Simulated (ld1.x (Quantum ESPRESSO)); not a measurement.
**Pseudopotential generation for Pa: PAW, PBE**

Task: generate the file, and judge it by its errors in other configurations, its logarithmic derivatives, its ghosts and its cutoff.

Program: ld1.x (Quantum ESPRESSO) 7.5. Reference atom: PBE, scalar-relativistic, spherical and spin-unpolarised. All values are calculated.

## 1. Settings

Typed settings, in words:

- element: protactinium (Pa, Z = 91)
- type: PAW
- frozen core: [Xe] 4f14 5d10
- valence charge: 13
- reference configuration: 5f2 6s2 6p6 6d1 7s2 7p0
- partial waves: 6s (bound): rcut 1.90, rcutus 2.00 bohr; 7s (bound): rcut 1.90, rcutus 2.00 bohr; 6p (bound): rcut 2.40, rcutus 2.90 bohr; 7p (bound, empty): rcut 2.40, rcutus 2.90 bohr; 6d (bound): rcut 3.90, rcutus 4.50 bohr; 6d channel at 5.2 Ry: rcut 3.90, rcutus 4.50 bohr; 5f (bound): rcut 1.65, rcutus 2.15 bohr; 5f channel at 0.15 Ry: rcut 1.65, rcutus 2.15 bohr
- local potential: all-electron potential smoothed inside 2.30 bohr (lloc = -1)
- core correction: Bessel-smoothed model core, default radius (core density twice the valence density)
- augmentation charge: BESSEL, radius 1.70 bohr

The outer shells as boxes (Hund's rule for the drawing; the calculation is spin-unpolarised):

```
[Xe] core
4f [↑↓][↑↓][↑↓][↑↓][↑↓][↑↓][↑↓]
5d [↑↓][↑↓][↑↓][↑↓][↑↓]
5f [↑ ][↑ ][  ][  ][  ][  ][  ]
6s [↑↓]
6p [↑↓][↑↓][↑↓]
6d [↑ ][  ][  ][  ][  ]
7s [↑↓]
7p [  ][  ][  ]
```

## 2. Generating the potential

Contents of Pa.in:

```
 &input
   title='Pa', zed=91., rel=1, dft='PBE', iswitch=3,
   config='[Rn] 5f2 6d1 7s2 7p0',
   nld=4, rlderiv=4.90, eminld=-5.0, emaxld=5.0, deld=0.02
 /
 &inputp
   pseudotype=3, lpaw=.true., tm=.true., lloc=-1, rcloc=2.30,
   nlcc=.true., new_core_ps=.true.,
   which_augfun='BESSEL', rmatch_augfun=1.70,
   file_pseudopw='Pa.UPF', file_wfcaegen='ae.wfc', file_wfcncgen='nc.wfc', file_beta='beta', file_chi='chi', file_wfcusgen='us.wfc'
 /
8
6S  1  0   2.00   0.00  1.90  2.00  0.0
7S  2  0   2.00   0.00  1.90  2.00  0.0
6P  2  1   6.00   0.00  2.40  2.90  0.0
7P  3  1   0.00   0.00  2.40  2.90  0.0
6D  3  2   1.00   0.00  3.90  4.50  0.0
6D  3  2   0.00   5.20  3.90  4.50  0.0
5F  4  3   2.00   0.00  1.65  2.15  0.0
5F  4  3   0.00   0.15  1.65  2.15  0.0
 &test
   configts(1)='5f2 6s2 6p6 6d1 7s2 7p0'
 /
```

The run is started by

```
$ ld1.x < Pa.in > Pa.out
```

Output in Pa.out (without the banner and most projector matrices):

```text
     Program LD1 v.7.5
     --------------------------- All-electron run ----------------------------

     Pa
     scalar relativistic calculation

     atomic number is 91.00
     dft =PBE   lsd =0 sic =0 latt =0  beta=0.20 tr2=1.0E-14
     Exchange-correlation= PBE
                           (   1   4   3   4   0   0   0)
     mesh =1291 r(mesh) = 100.90107 a.u. xmin = -7.00 dx = 0.01250
     1 Ry =  13.60569312 eV, c = 137.03599908

     n l     nl                  e(Ry)          e(Ha)          e(eV)
     1 0     1S 1( 2.00)     -8309.3682     -4154.6841   -113054.7136
     2 0     2S 1( 2.00)     -1547.1086      -773.5543    -21049.4855
     2 1     2P 1( 6.00)     -1289.2158      -644.6079    -17540.6744
     3 0     3S 1( 2.00)      -389.0937      -194.5469     -5293.8897
     3 1     3P 1( 6.00)      -317.3391      -158.6695     -4317.6178
     4 0     4S 1( 2.00)       -98.3996       -49.1998     -1338.7954
     4 1     4P 1( 6.00)       -74.9632       -37.4816     -1019.9258
     3 2     3D 1(10.00)      -254.2546      -127.1273     -3459.3097
     5 0     5S 1( 2.00)       -21.6565       -10.8282      -294.6516
     5 1     5P 1( 6.00)       -14.4733        -7.2367      -196.9195
     4 2     4D 1(10.00)       -51.0837       -25.5419      -695.0297
     6 0     6S 1( 2.00)        -3.3570        -1.6785       -45.6739
     5 2     5D 1(10.00)        -6.8434        -3.4217       -93.1086
     4 3     4F 1(14.00)       -25.6422       -12.8211      -348.8803
     6 1     6P 1( 6.00)        -1.6463        -0.8231       -22.3986
     5 3     5F 1( 2.00)        -0.1726        -0.0863        -2.3489
     6 2     6D 1( 1.00)        -0.1739        -0.0869        -2.3655
     7 0     7S 1( 2.00)        -0.3059        -0.1529        -4.1615
     7 1     7P 1( 0.00)        -0.0856        -0.0428        -1.1643

     final scf error:  9.7E-15 reached in  32 iterations

     Etot =  -54411.832581 Ry,  -27205.916291 Ha, -740310.696359 eV

     Ekin =   63787.026326 Ry,   31893.513163 Ha,  867866.705417 eV
     Encl = -137565.747270 Ry,  -68782.873635 Ha,-1871677.341586 eV
     Eh   =   20292.241777 Ry,   10146.120889 Ha,  276090.014398 eV
     Exc  =    -925.353414 Ry,    -462.676707 Ha,  -12590.074588 eV

     normalization and overlap integrals

     s(1S/1S) =  1.000000  <r> =   0.0139  <r2> =    0.0003  r(max) =   0.0082
     s(2S/2S) =  1.000000  <r> =   0.0582  <r2> =    0.0040  r(max) =   0.0492
     s(2P/2P) =  1.000000  <r> =   0.0541  <r2> =    0.0036  r(max) =   0.0419
     s(3S/3S) =  1.000000  <r> =   0.1502  <r2> =    0.0258  r(max) =   0.1390
     s(3P/3P) =  1.000000  <r> =   0.1543  <r2> =    0.0276  r(max) =   0.1407
     s(4S/4S) =  1.000000  <r> =   0.3258  <r2> =    0.1197  r(max) =   0.3093
     s(4P/4P) =  1.000000  <r> =   0.3506  <r2> =    0.1395  r(max) =   0.3293
     s(3D/3D) =  1.000000  <r> =   0.1403  <r2> =    0.0230  r(max) =   0.1152
     s(5S/5S) =  1.000000  <r> =   0.6818  <r2> =    0.5194  r(max) =   0.6467
     s(5P/5P) =  1.000000  <r> =   0.7680  <r2> =    0.6617  r(max) =   0.7147
     s(4D/4D) =  1.000000  <r> =   0.3642  <r2> =    0.1526  r(max) =   0.3334
     s(6S/6S) =  1.000000  <r> =   1.5090  <r2> =    2.5431  r(max) =   1.3863
     s(5D/5D) =  1.000000  <r> =   0.9066  <r2> =    0.9337  r(max) =   0.8201
     s(4F/4F) =  1.000000  <r> =   0.3622  <r2> =    0.1539  r(max) =   0.2906
     s(6P/6P) =  1.000000  <r> =   1.8638  <r2> =    3.9117  r(max) =   1.6514
     s(5F/5F) =  1.000000  <r> =   1.6147  <r2> =    3.3747  r(max) =   1.1070
     s(6D/6D) =  1.000000  <r> =   3.3389  <r2> =   13.3847  r(max) =   2.4636
     s(7S/7S) =  1.000000  <r> =   4.1363  <r2> =   19.3408  r(max) =   3.5400
     s(7P/7P) =  1.000000  <r> =   6.1627  <r2> =   43.6164  r(max) =   5.0236

     ------------------------ End of All-electron run ------------------------

     --------------------- Generating PAW atomic setup --------------------

      Generating local potential from pseudized AE potential:
      Matching radius rcloc =   2.3000

      Local pseudo, rcloc= 2.314 Estimated cut-off energy=     4.71 Ry

      Computing core charge for nlcc:

       r > 1.18 : true rho core
      Core charge pseudized with two Bessel functions
      Integrated core pseudo-charge :  26.83
      Wfc-us  6S rcutus= 1.992  Estimated cut-off energy=    13.28 Ry
      Wfc-us  7S rcutus= 1.992  Estimated cut-off energy=    24.00 Ry
      Wfc-us  6P rcutus= 2.898  Estimated cut-off energy=    10.23 Ry
      Wfc-us  7P rcutus= 2.898  Estimated cut-off energy=    18.78 Ry
      Wfc-us  6D rcutus= 4.546  Estimated cut-off energy=     5.68 Ry
      Wfc-us  6D rcutus= 4.546  Estimated cut-off energy=     7.43 Ry
      Wfc-us  5F rcutus= 2.147  Estimated cut-off energy=    34.44 Ry
      Wfc-us  5F rcutus= 2.147  Estimated cut-off energy=    37.61 Ry

     Required augmentation: BESSEL   radius:    1.700000
     Suggested rho cutoff for augmentation:  52.59 Ry

     Estimated PAW energy = -995.640805 Ryd

     The PAW screened D coefficients
     8.52030     2.66941     0.00000     0.00000     0.00000     0.00000
     0.00000     0.00000
     2.66941     0.85986     0.00000     0.00000     0.00000     0.00000
     0.00000     0.00000
     0.00000     0.00000     0.94530     0.90426     0.00000     0.00000
     0.00000     0.00000
     0.00000     0.00000     0.90426     0.44780     0.00000     0.00000
     0.00000     0.00000
     0.00000     0.00000     0.00000     0.00000    -0.04970    -0.52135
     0.00000     0.00000
     0.00000     0.00000     0.00000     0.00000    -0.52135     0.91227
     0.00000     0.00000
     0.00000     0.00000     0.00000     0.00000     0.00000     0.00000
    -1.07872    -0.59033
     0.00000     0.00000     0.00000     0.00000     0.00000     0.00000
    -0.59033    -0.31948

     The PAW descreened D coefficients (US)
     0.12043    -0.00702     0.00000     0.00000     0.00000     0.00000
     0.00000     0.00000
    -0.00702    -0.00466     0.00000     0.00000     0.00000     0.00000
     0.00000     0.00000
     0.00000     0.00000     1.26012    -0.58972     0.00000     0.00000
     0.00000     0.00000
     0.00000     0.00000    -0.58972    -0.68525     0.00000     0.00000
     0.00000     0.00000
     0.00000     0.00000     0.00000     0.00000     3.20661     6.63568
     0.00000     0.00000
     0.00000     0.00000     0.00000     0.00000     6.63568   -20.75265
     0.00000     0.00000
     0.00000     0.00000     0.00000     0.00000     0.00000     0.00000
     2.89011     1.80550
     0.00000     0.00000     0.00000     0.00000     0.00000     0.00000
     1.80550     1.12740

     ------------------- End of pseudopotential generation -------------------

     [... the all-electron block is printed once more ...]


     Computing logarithmic derivative in   4.93035
     Computing logarithmic derivative in   4.93035
     Computing the partial wave expansion
     R is outside the sphere for l=    0 j= 0.00
     R is outside the sphere for l=    0 j= 0.00
     R is outside the sphere for l=    1 j= 0.00
     R is outside the sphere for l=    1 j= 0.00
     R is outside the sphere for l=    2 j= 0.00
     R is outside the sphere for l=    2 j= 0.00
     R is outside the sphere for l=    3 j= 0.00
     R is outside the sphere for l=    3 j= 0.00

     ---------------------- Testing the pseudopotential ----------------------

     Pa
     scalar relativistic calculation

     atomic number is 91.00   valence charge is 13.00
     dft = SLA  PW   PBX  PBC   lsd =0 sic =0 latt =0  beta=0.20 tr2=1.0E-14
     mesh =1291 r(mesh) = 100.90107 xmin = -7.00 dx = 0.01250

     n l     nl             e AE (Ry)        e PS (Ry)    De AE-PS (Ry)
     4 3     5F   1( 2.00)       -0.17264       -0.17260       -0.00004
     1 0     6S   1( 2.00)       -3.35697       -3.35693       -0.00004
     2 1     6P   1( 6.00)       -1.64627       -1.64624       -0.00003
     3 2     6D   1( 1.00)       -0.17386       -0.17386        0.00000
     2 0     7S   1( 2.00)       -0.30586       -0.30585       -0.00001
     3 1     7P   1( 0.00)       -0.08557       -0.08557       -0.00000

     eps = 3.4E-15  iter = 11

     Etot =  -54411.832581 Ry,  -27205.916291 Ha, -740310.696359 eV
     Etotps =  -995.640797 Ry,    -497.820398 Ha,  -13546.383144 eV

     Ekin =     177.562342 Ry,      88.781171 Ha,    2415.858740 eV
     Encl =    -319.315751 Ry,    -159.657875 Ha,   -4344.512112 eV
     Ehrt =      71.466232 Ry,      35.733116 Ha,     972.347625 eV
     Ecxc =    -925.353621 Ry,    -462.676810 Ha,  -12590.077397 eV
     (Ecc =     -73.906175 Ry,     -36.953087 Ha,   -1005.544736 eV)

     ---------------------- End of pseudopotential test ----------------------
```

Run time: 2.9 s. Hardware: 1 thread of Neoverse-V2, shared host. This counts the later configuration tests of the new file too.

All-electron and pseudo partial waves u(r) = r·R(r), from the program's wave files:

```
r (bohr)    5f AE   5f PS
   0.225  -0.3956  0.0019
   0.450   0.0021  0.0275
   0.675   0.5257  0.1144
   0.900   0.7783  0.2734
   1.125   0.8334  0.4632
   1.350   0.7941  0.6110
   1.575   0.7177  0.6639
   1.800   0.6314  0.6262
   2.025   0.5476  0.5478
   2.250   0.4717  0.4717
   2.475   0.4054  0.4054
   2.700   0.3486  0.3486
   2.925   0.3006  0.3006
   3.150   0.2601  0.2601
   3.375   0.2259  0.2259
   3.600   0.1969  0.1969
   3.825   0.1722  0.1722
   4.050   0.1510  0.1510
   4.275   0.1327  0.1327
   4.500   0.1168  0.1168
   4.725   0.1030  0.1030
   4.950   0.0910  0.0910
   5.175   0.0804  0.0804
   5.400   0.0712  0.0712
   5.625   0.0631  0.0631
   5.850   0.0560  0.0560
```

(Part 1 of 2 ends here.)
